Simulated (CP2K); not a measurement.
# PBE/DZVP-MOLOPT-SR-GTH (core potential) run of CH5AsSi (SMILES C1[SiH2][AsH]1)

What is the energy change on altering one bond length of CH5AsSi at PBE/DZVP-MOLOPT-SR-GTH (core potential)? 

The calculation is run with CP2K 2026.2.

1 further run of the same task is left out (set aside as unsound or not needed). Runs told in other sessions of the task aren't counted.

## 1. The structure to begin with

CH5AsSi has 8 atoms, charge 0, and is taken as a singlet. As SMILES, `C1[SiH2][AsH]1`. The shape is that of a PBE0-D4/def2-TZVP optimisation.

Bond lengths: C1–Si2 1.843 Å, C1–As3 2.046 Å, Si2–As3 2.317 Å, C1–H4 1.084 Å, C1–H5 1.086 Å, Si2–H6 1.480 Å, Si2–H7 1.479 Å, As3–H8 1.526 Å. Some angles: C1–Si2–As3 57.6°, Si2–C1–As3 72.9°, C1–As3–Si2 49.5°, C1–Si2–H6 117.5°, C1–Si2–H7 118.2°, As3–Si2–H6 118.8°, As3–Si2–H7 119.8°, Si2–C1–H4 121.0°, Si2–C1–H5 118.1°, As3–C1–H4 114.8°.

## 2. A single-point energy at PBE/DZVP-MOLOPT-SR-GTH (core potential)

File molecule.inp:

```
&GLOBAL
   PROJECT_NAME molecule
   RUN_TYPE ENERGY
   PRINT_LEVEL MEDIUM
&END GLOBAL

&FORCE_EVAL
   METHOD QUICKSTEP
   &DFT
      BASIS_SET_FILE_NAME BASIS_MOLOPT
      POTENTIAL_FILE_NAME GTH_POTENTIALS
      &QS
         METHOD GPW
         EPS_DEFAULT 1.0E-10
      &END QS
      &MGRID
         CUTOFF 400
         REL_CUTOFF 50
         NGRIDS 4
      &END MGRID
      # cluster boundary conditions
      &POISSON
         PERIODIC NONE
         POISSON_SOLVER MULTIPOLE
      &END POISSON
      # SCF settings
      &SCF
         SCF_GUESS ATOMIC
         EPS_SCF 1.0E-06
         MAX_SCF 80
         ADDED_MOS 10
         &DIAGONALIZATION
            ALGORITHM STANDARD
         &END DIAGONALIZATION
         &MIXING
            METHOD BROYDEN_MIXING
            ALPHA 0.3
            NBUFFER 8
         &END MIXING
      &END SCF
      # functional
      &XC
         &XC_FUNCTIONAL PBE
         &END XC_FUNCTIONAL
      &END XC
      &PRINT
         &MOMENTS
            PERIODIC F
            REFERENCE COM
            MAX_MOMENT 1
         &END MOMENTS
         &MO ON
            ENERGIES T
            OCCUPATION_NUMBERS T
            NDIGITS 6
            &EACH
               QS_SCF 0
            &END EACH
            ADD_LAST NUMERIC
         &END MO
         &HIRSHFELD OFF
         &END HIRSHFELD
      &END PRINT
   &END DFT
   &SUBSYS
      # vacuum box
      &CELL
         ABC 10.7 11.1 9.6
         PERIODIC NONE
      &END CELL
      &COORD
         UNIT bohr
         C     -1.4556560     0.0338261    -1.0884822
         Si     1.3375482     1.2530774     0.5965865
         As    -1.0168616    -2.1215955     2.0923048
         H     -1.2608253    -0.9902165    -2.8521636
         H     -3.1949600     1.1183399    -0.9870040
         H      1.0984978     3.7301304     1.8717737
         H      3.8565531     0.7980313    -0.5236431
         H      0.8095587    -3.9294965     0.7853702
      &END COORD
      &TOPOLOGY
         &CENTER_COORDINATES
         &END CENTER_COORDINATES
      &END TOPOLOGY
      &KIND C
         BASIS_SET DZVP-MOLOPT-SR-GTH-q4
         POTENTIAL GTH-PBE-q4
      &END KIND
      &KIND Si
         BASIS_SET DZVP-MOLOPT-SR-GTH-q4
         POTENTIAL GTH-PBE-q4
      &END KIND
      &KIND As
         BASIS_SET DZVP-MOLOPT-SR-GTH-q5
         POTENTIAL GTH-PBE-q5
      &END KIND
      &KIND H
         BASIS_SET DZVP-MOLOPT-SR-GTH-q1
         POTENTIAL GTH-PBE-q1
      &END KIND
   &END SUBSYS
&END FORCE_EVAL
```

On the command line:

```
$ OMP_NUM_THREADS=1 cp2k.psmp molecule.inp > molecule.out
```

Standard output:

```text
CP2K| version string:                                       CP2K version 2026.2
[...]
 GLOBAL| Method name                                                        CP2K
[...]
 GLOBAL| Run type                                                         ENERGY
[...]
 DFT| Spin restricted Kohn-Sham (RKS) calculation                            RKS
 DFT| Multiplicity                                                             1
[...]
 DFT| Charge                                                                   0
[...]
 FUNCTIONAL| PBE:
 QS| Method:                                                                 GPW
[...]
 QS| Density cutoff [a.u.]:                                                200.0
[...]
 QS| Relative density cutoff [a.u.]:                                        25.0
[...]
                             - Atoms:                                          8
[...]
                             - Spherical basis functions:                     64
[...]
 Number of electrons:                                                         18
[...]
     1 NoMix/Diag. 0.30E+00    2.3     1.16435715       -18.1113569748 -1.81E+01
[...]
    19 Broy./Diag. 0.30E+00    3.1     0.00000068       -18.8114312248  3.73E-07
  *** SCF run converged in    19 steps ***
[...]
  Overlap energy of the core charge distribution:               0.00000113624867
  Self energy of the core charge distribution:                -44.20761975376656
  Core Hamiltonian energy:                                     11.86144767006314
  Hartree energy:                                              19.79647740536138
  Exchange-correlation energy:                                 -6.26173768269131
  Total energy:                                               -18.81143122478468
[...]
                     Mulliken Population Analysis
 #  Atom  Element  Kind  Atomic population                           Net charge
       1     C        1          4.268752                             -0.268752
       2     Si       2          3.853448                              0.146552
       3     As       3          5.232548                             -0.232548
       4     H        4          0.926637                              0.073363
       5     H        4          0.924988                              0.075012
       6     H        4          0.954561                              0.045439
       7     H        4          0.955175                              0.044825
       8     H        4          0.883891                              0.116109
 # Total charge                             18.000000                  0.000000
[...]
  Dipole moment [Debye]
    X=  0.2112799E+00 Y=  0.2607899E+00 Z= -0.7289121E+00  Total=      0.8024733
 ENERGY| Total FORCE_EVAL ( QS ) energy [hartree]            -18.811431224784684
[...]
```

It took 60 s on 1 thread of Intel Xeon Platinum 8259CL at 2.50GHz (Skylake/Cascade Lake), shared host; peak memory 1.6 GiB.

## 3. The distorted shape, same level

File calc.inp:

```
&FORCE_EVAL
  METHOD QS
  &DFT
    BASIS_SET_FILE_NAME BASIS_MOLOPT
    POTENTIAL_FILE_NAME GTH_POTENTIALS
    CHARGE 0
    MULTIPLICITY 1
    &QS
      METHOD GPW
      EPS_DEFAULT 1.0E-10
    &END QS
    &MGRID
      CUTOFF 400
      REL_CUTOFF 50
      NGRIDS 4
    &END MGRID
    &POISSON
      PERIODIC NONE
      POISSON_SOLVER MULTIPOLE
    &END POISSON
    &SCF
      SCF_GUESS ATOMIC
      EPS_SCF 1.0E-06
      MAX_SCF 150
      ADDED_MOS 5
      &DIAGONALIZATION
        ALGORITHM STANDARD
      &END DIAGONALIZATION
      &MIXING
        METHOD BROYDEN_MIXING
        ALPHA 0.3
        NBUFFER 8
      &END MIXING
    &END SCF
    &XC
      &XC_FUNCTIONAL PBE
      &END XC_FUNCTIONAL
    &END XC
    &PRINT
      &MOMENTS
        PERIODIC F
        REFERENCE COM
        MAX_MOMENT 1
      &END MOMENTS
      &MO ON
        ENERGIES T
        OCCUPATION_NUMBERS T
        NDIGITS 6
        &EACH
          QS_SCF 0
        &END EACH
        ADD_LAST NUMERIC
      &END MO
      &HIRSHFELD OFF
      &END HIRSHFELD
    &END PRINT
  &END DFT
  &SUBSYS
    &CELL
      ABC [angstrom] 11.8 11.1 9.6
      PERIODIC NONE
    &END CELL
    &COORD
      UNIT bohr
      C     -3.4708656     0.3978648    -0.1922966
      Si    -0.6776615     1.6171161     1.4927721
      As    -3.0320712    -1.7575568     2.9884904
      H     -3.2760349    -0.6261778    -1.9559780
      H     -5.2101696     1.4823787    -0.0908183
      H     -0.9167118     4.0941691     2.7679593
      H      3.8565531     0.7980313    -0.5236431
      H     -1.2056509    -3.5654578     1.6815558
    &END COORD
    &TOPOLOGY
      &CENTER_COORDINATES
      &END CENTER_COORDINATES
    &END TOPOLOGY
    &KIND C
      BASIS_SET DZVP-MOLOPT-SR-GTH-q4
      POTENTIAL GTH-PBE-q4
    &END KIND
    &KIND Si
      BASIS_SET DZVP-MOLOPT-SR-GTH-q4
      POTENTIAL GTH-PBE-q4
    &END KIND
    &KIND As
      BASIS_SET DZVP-MOLOPT-SR-GTH-q5
      POTENTIAL GTH-PBE-q5
    &END KIND
    &KIND H
      BASIS_SET DZVP-MOLOPT-SR-GTH-q1
      POTENTIAL GTH-PBE-q1
    &END KIND
  &END SUBSYS
&END FORCE_EVAL

&GLOBAL
  PROJECT_NAME calc
  RUN_TYPE ENERGY
  PRINT_LEVEL MEDIUM
&END GLOBAL
```

On the command line:

```
$ OMP_NUM_THREADS=1 cp2k.psmp -i calc.inp > calc.out 2>&1
```

Standard output, shortened:

```text
CP2K| version string:                                       CP2K version 2026.2
[...]
 GLOBAL| Method name                                                        CP2K
[...]
 GLOBAL| Run type                                                         ENERGY
[...]
 DFT| Spin restricted Kohn-Sham (RKS) calculation                            RKS
 DFT| Multiplicity                                                             1
[...]
 DFT| Charge                                                                   0
[...]
 FUNCTIONAL| PBE:
 QS| Method:                                                                 GPW
[...]
 QS| Density cutoff [a.u.]:                                                200.0
[...]
 QS| Relative density cutoff [a.u.]:                                        25.0
[...]
                             - Atoms:                                          8
[...]
                             - Spherical basis functions:                     64
[...]
 Number of electrons:                                                         18
[...]
     1 NoMix/Diag. 0.30E+00    2.3     0.84876154       -18.0400260315 -1.80E+01
[...]
    19 Broy./Diag. 0.30E+00    3.2     0.00000069       -18.6762460468  3.69E-07
  *** SCF run converged in    19 steps ***
[...]
  Overlap energy of the core charge distribution:               0.00000112562882
  Self energy of the core charge distribution:                -44.20761975376656
  Core Hamiltonian energy:                                     11.74800990227086
  Hartree energy:                                              19.93871360454324
  Exchange-correlation energy:                                 -6.15535092547539
  Total energy:                                               -18.67624604679903
[...]
                     Mulliken Population Analysis
 #  Atom  Element  Kind  Atomic population                           Net charge
       1     C        1          4.252153                             -0.252153
       2     Si       2          4.020832                             -0.020832
       3     As       3          5.208376                             -0.208376
       4     H        4          0.925450                              0.074550
[...]
  Dipole moment [Debye]
    X=  0.2120060E+00 Y=  0.5956392E-01 Z= -0.8547647E+00  Total=      0.8826761
 ENERGY| Total FORCE_EVAL ( QS ) energy [hartree]            -18.676246046799029
[...]
```

Run time: 61 s. Hardware: 1 thread of Intel Xeon Platinum 8259CL at 2.50GHz (Skylake/Cascade Lake), shared host; peak memory 1.7 GiB.

## 4. Results

At PBE/DZVP-MOLOPT-SR-GTH (core potential):

```
                                                          quantity         value
                                         first shape: total energy  -18.81143 Eh
                                        first shape: dipole moment        0.80 D
                                          first shape: HOMO energy      -5.75 eV
                                          first shape: LUMO energy      -0.88 eV
                                        first shape: HOMO–LUMO gap       4.88 eV
                                     distorted shape: total energy  -18.67625 Eh
                                    distorted shape: dipole moment        0.88 D
                                      distorted shape: HOMO energy      -5.58 eV
                                      distorted shape: LUMO energy      -2.85 eV
                                    distorted shape: HOMO–LUMO gap       2.73 eV
energy change with the Si2–H7 bond stretched from 1.479 to 2.662 Å      3.679 eV
```

**Reading.** One bond (distorted shape) is far stretched, which a spin-restricted single reference describes badly; a broken-symmetry solution may lie lower. With the Si2–H7 bond stretched from 1.479 to 2.662 Å the energy rises by 3.68 eV (85 kcal/mol). The first shape isn't relaxed at this level, so the change isn't measured from a minimum. A restricted reference can't describe the breaking bond well at this length.
